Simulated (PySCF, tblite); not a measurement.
# C₇H₆BFO: geometry, infrared bands and NMR shifts

What infrared bands and NMR shifts should C₇H₆BFO (`CC#Cc1ccoc1BF`) show?

The runs use tblite 0.8.0 and PySCF 2.14.0, with density-fitted response routines of our own; the level of theory stands in each step. All values are computed, except where a source is named. Atoms are numbered from 0 throughout.

## (1) The molecule as given

16 atoms, charge 0, multiplicity 1; geometry from: force field or distance geometry start.

Bonds of the start (Å): C0–C1 1.49, C1–C2 1.20, C2–C3 1.44, C3–C4 1.39, C4–C5 1.38, C5–O6 1.30, O6–C7 1.32, C7–B8 1.55, B8–F9 1.47, C7–C3 1.36, C0–H10 1.12, C0–H11 1.09, C0–H12 1.12, C4–H13 1.07, C5–H14 1.07, B8–H15 1.18.

## (2) Relaxing the molecule with GFN2-xTB

Job settings and geometry (Å):

```
{"job": {"kind": "relax", "xc": "GFN2-xTB", "basis": "xTB"}, "charge": 0, "multiplicity": 1}
C      3.345300     0.865300     0.242300
C      1.935400     0.386600     0.224200
C      0.815400    -0.032000     0.225500
C     -0.542500    -0.519900     0.196000
C     -0.851600    -1.872600     0.277500
C     -2.232600    -1.942100     0.224700
O     -2.686700    -0.728500     0.139400
C     -1.715300     0.161300     0.130000
B     -1.850100     1.699000     0.034800
F     -3.156700     2.180900    -0.440500
H      3.919700     0.437400    -0.619200
H      3.294500     1.953400     0.178600
H      3.860100     0.495900     1.168200
H     -0.151700    -2.677600     0.336700
H     -2.765000    -2.871400     0.264300
H     -1.225700     2.473400     0.673600
```

The run is started by

```bash
> OMP_NUM_THREADS=1 python probes_run.py task.json out
```

This one command runs all jobs of the session in turn.

Output:

```text
step      E/eV     max force
  0    -762.77536    3.479
  1    -763.19108    5.260
  2    -763.25597    5.170
  3    -763.45077    0.862
  4    -763.48467    0.652
  5    -763.52997    0.366
  6    -763.54362    0.296
  7    -763.55049    0.192
  8    -763.55461    0.175
  9    -763.55824    0.158
 10    -763.56131    0.135
 11    -763.56448    0.151
 12    -763.56783    0.157
 13    -763.57196    0.203
 14    -763.57748    0.246
 15    -763.58417    0.246
 16    -763.59063    0.187
 17    -763.59598    0.188
 18    -763.60074    0.200
 19    -763.60491    0.172
 20    -763.60834    0.157
 21    -763.61118    0.133
 22    -763.61371    0.115
 23    -763.61580    0.113
 24    -763.61721    0.091
 25    -763.61815    0.099
 26    -763.61895    0.086
 27    -763.61999    0.078
 28    -763.62065    0.082
 29    -763.62135    0.078
 30    -763.62194    0.087
 31    -763.62260    0.068
 32    -763.62321    0.067
 33    -763.62375    0.067
 34    -763.62425    0.058
 35    -763.62471    0.059
 36    -763.62506    0.041
 37    -763.62526    0.029
 38    -763.62540    0.028
 39    -763.62555    0.031
 40    -763.62573    0.039
 41    -763.62595    0.039
 42    -763.62624    0.047
 43    -763.62661    0.055
 44    -763.62701    0.052
 45    -763.62730    0.041
 46    -763.62748    0.038
 47    -763.62764    0.034
 48    -763.62786    0.034
 49    -763.62809    0.033
 50    -763.62824    0.025
 51    -763.62832    0.023
 52    -763.62838    0.021
 53    -763.62843    0.021
 54    -763.62847    0.020
 55    -763.62851    0.014
 56    -763.62854    0.013
 57    -763.62858    0.015
 58    -763.62862    0.016
 59    -763.62866    0.016
 60    -763.62871    0.018
 61    -763.62878    0.021
 62    -763.62886    0.022
 63    -763.62893    0.019
 64    -763.62898    0.016
 65    -763.62901    0.013
 66    -763.62903    0.011
 67    -763.62904    0.008
```

Relaxation path: (not every step is listed)

```tsv
step	energy from step 0 (eV)	largest force (eV/Å)
0	0.0000	3.4795
1	-0.4157	5.2604
2	-0.4806	5.1702
3	-0.6754	0.8620
4	-0.7093	0.6516
5	-0.7546	0.3662
6	-0.7683	0.2961
7	-0.7751	0.1923
8	-0.7793	0.1753
13	-0.7966	0.2032
18	-0.8254	0.2004
23	-0.8404	0.1125
28	-0.8453	0.0822
33	-0.8484	0.0668
38	-0.8500	0.0278
43	-0.8513	0.0550
48	-0.8525	0.0341
53	-0.8531	0.0213
58	-0.8533	0.0156
62	-0.8535	0.0221
63	-0.8536	0.0191
64	-0.8536	0.0156
65	-0.8537	0.0127
66	-0.8537	0.0112
67	-0.8537	0.0084
```

Distances of close pairs at the start and the end, largest changes first:

```tsv
bond	before (Å)	after (Å)	change (Å)
B8–F9	1.472	1.322	-0.150
O6–C7	1.317	1.364	+0.047
C0–C1	1.489	1.443	-0.046
C2–C3	1.443	1.403	-0.040
C3–C7	1.358	1.396	+0.038
C0–H12	1.122	1.090	-0.032
C5–O6	1.299	1.329	+0.031
C0–H10	1.120	1.090	-0.030
```

The final coordinates are the input of the step that follows.

## (3) Harmonic vibrations with GFN2-xTB

Job settings and geometry (Å):

```
{"job": {"kind": "ir", "xc": "GFN2-xTB", "basis": "xTB"}, "charge": 0, "multiplicity": 1}
C      3.302923     0.878940     0.279850
C      1.950813     0.375768     0.252826
C      0.814126    -0.019351     0.228638
C     -0.485492    -0.548152     0.207064
C     -0.831618    -1.921291     0.250384
C     -2.194340    -1.954543     0.208144
O     -2.709728    -0.731075     0.143137
C     -1.682480     0.166317     0.140165
B     -1.914130     1.675076     0.073869
F     -3.145554     2.151475     0.013745
H      3.860871     0.491589    -0.572667
H      3.299252     1.967577     0.236697
H      3.798775     0.561993     1.197327
H     -0.159057    -2.752540     0.305555
H     -2.880406    -2.780289     0.218769
H     -1.031555     2.447449     0.072572
```

Output:

```text
mode    cm-1     km/mol
  1     -20.6      0.02
  2      66.1      0.58
  3      94.3      0.06
  4     111.1      0.51
  5     147.2      1.96
  6     206.8      4.58
  7     258.5      0.39
  8     278.6      0.10
  9     345.2      1.84
 10     396.2      0.10
 11     468.8      1.30
 12     513.5      5.28
 13     603.8      5.06
 14     645.5      9.71
 15     707.5     30.13
 16     735.8     89.72
 17     800.9     11.24
 18     829.7      5.14
 19     872.0     12.54
 20     948.4     53.91
 21    1017.2     10.31
 22    1022.6     10.18
 23    1029.7     27.38
 24    1070.7     40.95
 25    1101.2      5.08
 26    1157.2     17.94
 27    1200.1      0.99
 28    1258.5    170.54
 29    1292.3    369.07
 30    1382.1     47.74
 31    1392.0    209.53
 32    1448.6      7.57
 33    1449.2      6.53
 34    1476.3     28.26
 35    1536.2     87.21
 36    2370.7    107.36
 37    2628.0    101.84
 38    3000.3     18.65
 39    3004.4     22.10
 40    3011.6     25.29
 41    3154.1      6.40
 42    3188.2     13.26
```

The strongest bands and the atoms that carry them (share of the mass-weighted mode):

```tsv
cm⁻¹	km/mol	atoms
736	89.7	H15 46 %, B8 32 %, C7 15 %
948	53.9	C3 18 %, C0 15 %, O6 15 %
1258	170.5	C5 18 %, H14 12 %, C7 12 %, O6 12 %
1292	369.1	B8 36 %, C4 16 %, C3 12 %
1392	209.5	C7 31 %, C3 15 %, C4 13 %
1536	87.2	C3 38 %, C7 20 %, C4 19 %, C5 14 %
2371	107.4	C1 49 %, C2 49 %
2628	101.8	H15 92 %
```

## (4) Shielding tensors: PBE0/pcSseg-1

Settings changed since step 3:

```diff
@@ -1,2 +1,2 @@
-{"job": {"kind": "ir", "xc": "GFN2-xTB", "basis": "xTB"}, "charge": 0, "multiplicity": 1}
+{"job": {"kind": "nmr", "xc": "PBE0", "basis": "pcSseg-1"}, "charge": 0, "multiplicity": 1}
 C      3.302923     0.878940     0.279850
```

Level: GIAO PBE0/pcSseg-1 NMR shielding, non-relativistic, gas phase.

Output:

```text
coarse grid: 14584 points
cycle   1  E = -469.5239546673  dE =  1.823e+00  |g| = 6.060e-01  |ddm| = 4.224e+00
cycle   2  E = -469.4824832566  dE =  4.147e-02  |g| = 8.284e-01  |ddm| = 1.262e+00
cycle   3  E = -469.5938022644  dE = -1.113e-01  |g| = 1.098e-01  |ddm| = 7.351e-01
cycle   4  E = -469.5956900014  dE = -1.888e-03  |g| = 4.882e-02  |ddm| = 1.430e-01
cycle   5  E = -469.5961669278  dE = -4.769e-04  |g| = 2.291e-02  |ddm| = 6.973e-02
cycle   6  E = -469.5962821382  dE = -1.152e-04  |g| = 5.254e-03  |ddm| = 2.313e-02
cycle   7  E = -469.5962865646  dE = -4.426e-06  |g| = 3.063e-03  |ddm| = 7.438e-03
final grid: 144712 points
cycle   8  E = -469.6697911108  dE = -3.552e-05  |g| = 1.388e-02  |ddm| = 8.427e-02
cycle   9  E = -469.6696984222  dE =  9.269e-05  |g| = 2.514e-02  |ddm| = 3.321e-02
cycle  10  E = -469.6698290463  dE = -1.306e-04  |g| = 2.440e-03  |ddm| = 2.227e-02
cycle  11  E = -469.6698305072  dE = -1.461e-06  |g| = 6.606e-04  |ddm| = 2.642e-03
cycle  12  E = -469.6698305913  dE = -8.417e-08  |g| = 2.351e-04  |ddm| = 7.072e-04
cycle  13  E = -469.6698306022  dE = -1.091e-08  |g| = 9.042e-05  |ddm| = 2.527e-04
cycle  14  E = -469.6698306042  dE = -1.964e-09  |g| = 2.140e-05  |ddm| = 1.046e-04
cycle  15  E = -469.6698306043  dE = -1.187e-10  |g| = 6.593e-06  |ddm| = 2.831e-05
converged SCF energy = -469.6698306043

GIAO shielding tensors (ppm)
atom      isotropic    diamagn.    paramagn.     s11        s22        s33       span
  0 C      180.828     255.189     -74.361    173.588    174.034    194.863     21.275
  1 C       81.292     268.748    -187.456     10.326     22.240    211.309    200.983
  2 C      108.694     244.454    -135.760     21.169     22.875    282.038    260.869
  3 C       46.799     259.451    -212.652    -45.173     35.098    150.472    195.645
  4 C       63.315     249.567    -186.253    -18.324     58.253    150.014    168.338
  5 C       31.675     254.515    -222.840    -51.513     39.159    107.378    158.892
  6 O       21.903     400.277    -378.374   -154.285    -46.108    266.102    420.387
  7 C       19.954     256.904    -236.951    -60.679     13.660    106.880    167.559
  8 B       62.215     193.309    -131.095     33.115     62.609     90.920     57.805
  9 F      227.216     462.516    -235.301     35.691    125.825    520.131    484.440
 10 H       29.369      29.096       0.273     24.401     27.564     36.143     11.742
 11 H       29.366      29.911      -0.546     24.128     27.870     36.100     11.972
 12 H       29.370      28.372       0.997     24.401     27.568     36.140     11.739
 13 H       24.945      32.473      -7.527     22.972     24.541     27.322      4.350
 14 H       23.998      29.286      -5.289     21.115     25.095     25.783      4.668
 15 H       26.295      30.718      -4.423     23.147     26.930     28.809      5.662
```

Run time: 63 s. Hardware: 1 thread of Arm Neoverse N1, shared host; peak memory 0.87 GiB.

Shifts follow as δ = σ(reference) − σ, with reference shieldings (ppm) from runs at the same level and on the same kind of geometry: ¹H TMS 31.72, ¹³C TMS 186.9, ¹⁹F CFCl3 170.9, ¹⁷O H2O 336.1, ¹¹B BF3·OEt2 100.1. The references are single molecules in the gas phase, so shifts against H2O, NH3, PH3, H3PO4 or CFCl3 are not on the usual liquid scales and can be off by tens of ppm. Atoms listed in one row are averaged.

```tsv
atoms	environment	σ (ppm)	δ (ppm)	δ scaled to CDCl3
C7	substituted aromatic carbon next to the ring oxygen	20.0	167.0	161.0
C5	aromatic CH next to the ring oxygen	31.7	155.3	149.6
C3	substituted aromatic carbon	46.8	140.1	134.8
C4	aromatic CH	63.3	123.6	118.7
C1	alkyne carbon	81.3	105.6	101.2
C2	alkyne carbon	108.7	78.2	74.4
C0	propargylic methyl carbon	180.8	6.1	4.0
H14	hydrogen on an aromatic CH next to the ring oxygen	24.00	7.72	7.38
H13	hydrogen on an aromatic CH	24.95	6.77	6.49
H15	hydrogen on a boron bonded to C, F	26.30	5.42	–
H10, H11, H12	hydrogen on a propargylic methyl carbon	29.37	2.35	2.32
O6	aromatic ring oxygen	21.9	314.2	–
B8	boron bonded to C, F, H	62.2	37.9	–
F9	fluorine bonded to B	227.2	-56.3	–
```

The scaled column applies a straight-line fit of computed shieldings to shifts measured in CDCl3, and one for carbons that bear F (root-mean-square error 0.16 ppm for H, 1.9 ppm for C).

Charges from the same density, by scheme (e):

```tsv
atoms	Mulliken	IAO	Hirshfeld	ESP fit
C0	-0.20	-0.44	-0.09	-0.60
C1	-0.35	-0.02	-0.03	0.39
C2	0.33	-0.08	-0.06	-0.67
C3	-0.33	-0.02	-0.01	0.51
C4	-0.13	-0.22	-0.08	-0.41
C5	0.21	0.05	0.04	-0.01
O6	-0.36	-0.20	-0.05	-0.13
C7	0.07	-0.01	-0.03	-0.17
B8	0.50	0.36	0.19	0.51
F9	-0.28	-0.30	-0.14	-0.27
```

Mayer bond orders: C0–C1 1.26, C1–C2 2.22, C2–C3 0.97, C3–C4 1.30, C4–C5 1.56, C5–O6 1.14, O6–C7 0.96, C7–B8 1.06, B8–F9 1.15, C7–C3 1.44.

Ring of atoms C3, C4, C5, O6, C7: NICS(0) -11.2, NICS(1) -10.4, NICS(1)zz -25.1 ppm (means of both faces).

## (5) Summary of results

| quantity | value |
| --- | --- |
| strongest single infrared mode (GFN2-xTB) | 1292 cm⁻¹, 369 km/mol |
| zero-point energy (GFN2-xTB) | 68.9 kcal/mol |
| ¹³C shifts against TMS (PBE0/pcSseg-1) | 167.0, 155.3, 140.1, 123.6, 105.6, 78.2, 6.1 ppm |
| ¹H shifts against TMS (PBE0/pcSseg-1, means over atoms taken as alike) | 7.72, 6.77, 5.42, 2.35 ppm |
| ¹⁷O shifts against H2O (PBE0/pcSseg-1) | 314.2 ppm |
| ¹¹B shifts against BF3·OEt2 (PBE0/pcSseg-1) | 37.9 ppm |
| ¹⁹F shifts against CFCl3 (PBE0/pcSseg-1) | -56.3 ppm |

What this shows: The optimisation took 67 steps and gained 0.854 eV; among the close pairs (by a distance rule), B8–F9 changed most, from 1.472 to 1.322 Å. The lowest mode is imaginary (21i cm⁻¹), so the xTB geometry is not a minimum. The strongest single mode, at 1292 cm⁻¹, is spread over several atoms, B8, C4, C3 among them. Unscaled tight-binding wavenumbers are off by several per cent, some by more. Its intensities can rank the bands wrongly. At PBE0/pcSseg-1: The widest tensor belongs to F9: span 484 ppm, with a paramagnetic part of -235 ppm. NICS(1)zz of -25 ppm above the planar ring from C3 marks a diatropic (aromatic) ring current.
